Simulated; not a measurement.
# H3Pt54N: the cost of one run

Program: an electronic-structure code. Level of theory: DFT PBE, scalar-relativistic, plane waves, PAW, and further levels as typed in the inputs. These are calculated values, not measurements.

## (1) The structure to begin with

The structure is triclinic, space group P1 (No. 1). The conventional cell has a = 8.324 Å, b = 13.014 Å, c = 23.111 Å, α = 90.00°, β = 90.00°, γ = 90.00°. Pt (site symmetry 1) has 9 Pt at 2.77 Å as nearest neighbours. Pt (site symmetry 1) is surrounded by 12 Pt at 2.77 Å. Only part of the 58 independent sites is listed.

Structure file:

```cif
data_structure
_symmetry_space_group_name_H-M 'P1'
_symmetry_Int_Tables_number 1
_cell_length_a 8.3241
_cell_length_b 13.0144
_cell_length_c 23.1111
_cell_angle_alpha 90.000
_cell_angle_beta 90.000
_cell_angle_gamma 90.000
_cell_volume 2503.69
loop_
_atom_site_label
_atom_site_type_symbol
_atom_site_symmetry_multiplicity
_atom_site_Wyckoff_symbol
_atom_site_fract_x
_atom_site_fract_y
_atom_site_fract_z
_atom_site_occupancy
Pt1 Pt 1 a 0.00000 0.09091 0.63575 1
Pt2 Pt 1 a 0.66667 0.09091 0.63575 1
Pt3 Pt 1 a 0.83333 0.27273 0.61765 1
Pt4 Pt 1 a 0.00000 0.45455 0.59955 1
Pt5 Pt 1 a 0.00000 0.18182 0.52715 1
Pt6 Pt 1 a 0.33333 0.09091 0.63575 1
Pt7 Pt 1 a 0.50000 0.27273 0.61765 1
Pt8 Pt 1 a 0.66667 0.45455 0.59955 1
Pt9 Pt 1 a 0.66667 0.18182 0.52715 1
Pt10 Pt 1 a 0.83333 0.90909 0.65385 1
Pt11 Pt 1 a 0.83333 0.63636 0.58145 1
Pt12 Pt 1 a 0.83333 0.36364 0.50905 1
Pt13 Pt 1 a 0.83333 0.09091 0.43665 1
Pt14 Pt 1 a 0.00000 0.81818 0.56335 1
Pt15 Pt 1 a 0.00000 0.54545 0.49095 1
Pt16 Pt 1 a 0.00000 0.27273 0.41855 1
Pt17 Pt 1 a 0.16667 0.27273 0.61765 1
Pt18 Pt 1 a 0.33333 0.45455 0.59955 1
Pt19 Pt 1 a 0.33333 0.18182 0.52715 1
Pt20 Pt 1 a 0.50000 0.90909 0.65385 1
Pt21 Pt 1 a 0.50000 0.63636 0.58145 1
Pt22 Pt 1 a 0.50000 0.36364 0.50905 1
Pt23 Pt 1 a 0.50000 0.09091 0.43665 1
Pt24 Pt 1 a 0.66667 0.81818 0.56335 1
Pt25 Pt 1 a 0.66667 0.54545 0.49095 1
Pt26 Pt 1 a 0.66667 0.27273 0.41855 1
Pt27 Pt 1 a 0.83333 0.00000 0.54525 1
Pt28 Pt 1 a 0.83333 0.72727 0.47285 1
Pt29 Pt 1 a 0.83333 0.45455 0.40045 1
Pt30 Pt 1 a 0.00000 0.90909 0.45475 1
Pt31 Pt 1 a 0.00000 0.63636 0.38235 1
Pt32 Pt 1 a 0.16667 0.90909 0.65385 1
Pt33 Pt 1 a 0.16667 0.63636 0.58145 1
Pt34 Pt 1 a 0.16667 0.36364 0.50905 1
Pt35 Pt 1 a 0.16667 0.09091 0.43665 1
Pt36 Pt 1 a 0.33333 0.81818 0.56335 1
Pt37 Pt 1 a 0.33333 0.54545 0.49095 1
Pt38 Pt 1 a 0.33333 0.27273 0.41855 1
Pt39 Pt 1 a 0.50000 0.00000 0.54525 1
Pt40 Pt 1 a 0.50000 0.72727 0.47285 1
Pt41 Pt 1 a 0.50000 0.45455 0.40045 1
Pt42 Pt 1 a 0.66667 0.90909 0.45475 1
Pt43 Pt 1 a 0.66667 0.63636 0.38235 1
Pt44 Pt 1 a 0.83333 0.81818 0.36425 1
Pt45 Pt 1 a 0.00000 0.00000 0.34615 1
Pt46 Pt 1 a 0.16667 0.00000 0.54525 1
Pt47 Pt 1 a 0.16667 0.72727 0.47285 1
Pt48 Pt 1 a 0.16667 0.45455 0.40045 1
Pt49 Pt 1 a 0.33333 0.90909 0.45475 1
Pt50 Pt 1 a 0.33333 0.63636 0.38235 1
Pt51 Pt 1 a 0.50000 0.81818 0.36425 1
Pt52 Pt 1 a 0.66667 0.00000 0.34615 1
Pt53 Pt 1 a 0.16667 0.81818 0.36425 1
Pt54 Pt 1 a 0.33333 0.00000 0.34615 1
N1 N 1 a 0.83333 0.42606 0.30970 1
H1 H 1 a 0.71921 0.42124 0.29436 1
H2 H 1 a 0.89040 0.48349 0.28816 1
H3 H 1 a 0.89040 0.35899 0.30055 1
```

## (2) Relaxing the atoms: H3Pt54N slab, no spin

input.yaml reads:

```yaml
crystal:
  lattice:
    - [8.3240610281, 0.0, 0.0]
    - [0.0, -13.0144356774, 0.0]
    - [0.0, 0.0, 23.1110966933]
  atoms:
    - { symbol: Pt, position: [0.0, 0.9090909091, 0.3642535842] }
    - { symbol: Pt, position: [0.3333333333, 0.9090909091, 0.3642535842] }
    - { symbol: Pt, position: [0.1666666667, 0.7272727273, 0.3823531063] }
    - { symbol: Pt, position: [0.0, 0.5454545455, 0.4004526284] }
    - { symbol: Pt, position: [0.0, 0.8181818182, 0.4728507168] }
    - { symbol: Pt, position: [0.6666666667, 0.9090909091, 0.3642535842] }
    - { symbol: Pt, position: [0.5, 0.7272727273, 0.3823531063] }
    - { symbol: Pt, position: [0.3333333333, 0.5454545455, 0.4004526284] }
    - { symbol: Pt, position: [0.3333333333, 0.8181818182, 0.4728507168] }
    - { symbol: Pt, position: [0.1666666667, 0.0909090909, 0.3461540621] }
    - { symbol: Pt, position: [0.1666666667, 0.3636363636, 0.4185521505] }
    - { symbol: Pt, position: [0.1666666667, 0.6363636364, 0.4909502389] }
    - { symbol: Pt, position: [0.1666666667, 0.9090909091, 0.5633483274] }
    - { symbol: Pt, position: [0.0, 0.1818181818, 0.4366516726] }
    - { symbol: Pt, position: [0.0, 0.4545454545, 0.5090497611] }
    - { symbol: Pt, position: [0.0, 0.7272727273, 0.5814478495] }
    - { symbol: Pt, position: [0.8333333333, 0.7272727273, 0.3823531063] }
    - { symbol: Pt, position: [0.6666666667, 0.5454545455, 0.4004526284] }
    - { symbol: Pt, position: [0.6666666667, 0.8181818182, 0.4728507168] }
    - { symbol: Pt, position: [0.5, 0.0909090909, 0.3461540621] }
    - { symbol: Pt, position: [0.5, 0.3636363636, 0.4185521505] }
    - { symbol: Pt, position: [0.5, 0.6363636364, 0.4909502389] }
    - { symbol: Pt, position: [0.5, 0.9090909091, 0.5633483274] }
    - { symbol: Pt, position: [0.3333333333, 0.1818181818, 0.4366516726] }
    - { symbol: Pt, position: [0.3333333333, 0.4545454545, 0.5090497611] }
    - { symbol: Pt, position: [0.3333333333, 0.7272727273, 0.5814478495] }
    - { symbol: Pt, position: [0.1666666667, 0.0, 0.4547511947] }
    - { symbol: Pt, position: [0.1666666667, 0.2727272727, 0.5271492832] }
    - { symbol: Pt, position: [0.1666666667, 0.5454545455, 0.5995473716] }
    - { symbol: Pt, position: [0.0, 0.0909090909, 0.5452488053] }
    - { symbol: Pt, position: [0.0, 0.3636363636, 0.6176468937] }
    - { symbol: Pt, position: [0.8333333333, 0.0909090909, 0.3461540621] }
    - { symbol: Pt, position: [0.8333333333, 0.3636363636, 0.4185521505] }
    - { symbol: Pt, position: [0.8333333333, 0.6363636364, 0.4909502389] }
    - { symbol: Pt, position: [0.8333333333, 0.9090909091, 0.5633483274] }
    - { symbol: Pt, position: [0.6666666667, 0.1818181818, 0.4366516726] }
    - { symbol: Pt, position: [0.6666666667, 0.4545454545, 0.5090497611] }
    - { symbol: Pt, position: [0.6666666667, 0.7272727273, 0.5814478495] }
    - { symbol: Pt, position: [0.5, 0.0, 0.4547511947] }
    - { symbol: Pt, position: [0.5, 0.2727272727, 0.5271492832] }
    - { symbol: Pt, position: [0.5, 0.5454545455, 0.5995473716] }
    - { symbol: Pt, position: [0.3333333333, 0.0909090909, 0.5452488053] }
    - { symbol: Pt, position: [0.3333333333, 0.3636363636, 0.6176468937] }
    - { symbol: Pt, position: [0.1666666667, 0.1818181818, 0.6357464158] }
    - { symbol: Pt, position: [0.0, 0.0, 0.6538459379] }
    - { symbol: Pt, position: [0.8333333333, 0.0, 0.4547511947] }
    - { symbol: Pt, position: [0.8333333333, 0.2727272727, 0.5271492832] }
    - { symbol: Pt, position: [0.8333333333, 0.5454545455, 0.5995473716] }
    - { symbol: Pt, position: [0.6666666667, 0.0909090909, 0.5452488053] }
    - { symbol: Pt, position: [0.6666666667, 0.3636363636, 0.6176468937] }
    - { symbol: Pt, position: [0.5, 0.1818181818, 0.6357464158] }
    - { symbol: Pt, position: [0.3333333333, 0.0, 0.6538459379] }
    - { symbol: Pt, position: [0.8333333333, 0.1818181818, 0.6357464158] }
    - { symbol: Pt, position: [0.6666666667, 0.0, 0.6538459379] }
    - { symbol: "N", position: [0.1666666667, 0.5739448632, 0.6903037314] }
    - { symbol: H, position: [0.2807936531, 0.5787601281, 0.7056428344] }
    - { symbol: H, position: [0.1096026894, 0.5165092206, 0.7118397486] }
    - { symbol: H, position: [0.1096041416, 0.6410115637, 0.6994458676] }
scf:
  occupations: { method: gaussian, width: 0.1 }
output:
  forces: true
  write_density: true
  write_potential: true
  elf: true
  volumetric_format: npy
hamiltonian:
  xc: pbe
kpoints:
  mp_grid: { grid: [4, 3, 1] }
efield:
  axis: 3
  dipole_correction: true
relax:
  f_tol: 0.02
  max_steps: 80
  constraints:
    - { sites: [0, 1, 2, 3, 5, 6, 7, 9, 10, 13, 16, 17, 19, 20, 23, 26, 31, 32, 35, 38, 45] }
```

Command:

```
> dft run input.yaml --threads 8 --pin off --max-ram 24576MiB --backend cpu --events-out ev --progress --plain --runs-dir out
```

What time and memory should one allow on 8 threads of Intel Xeon 6975P-C (Granite Rapids), shared host?

About 13 min, with a peak of 18 GiB.
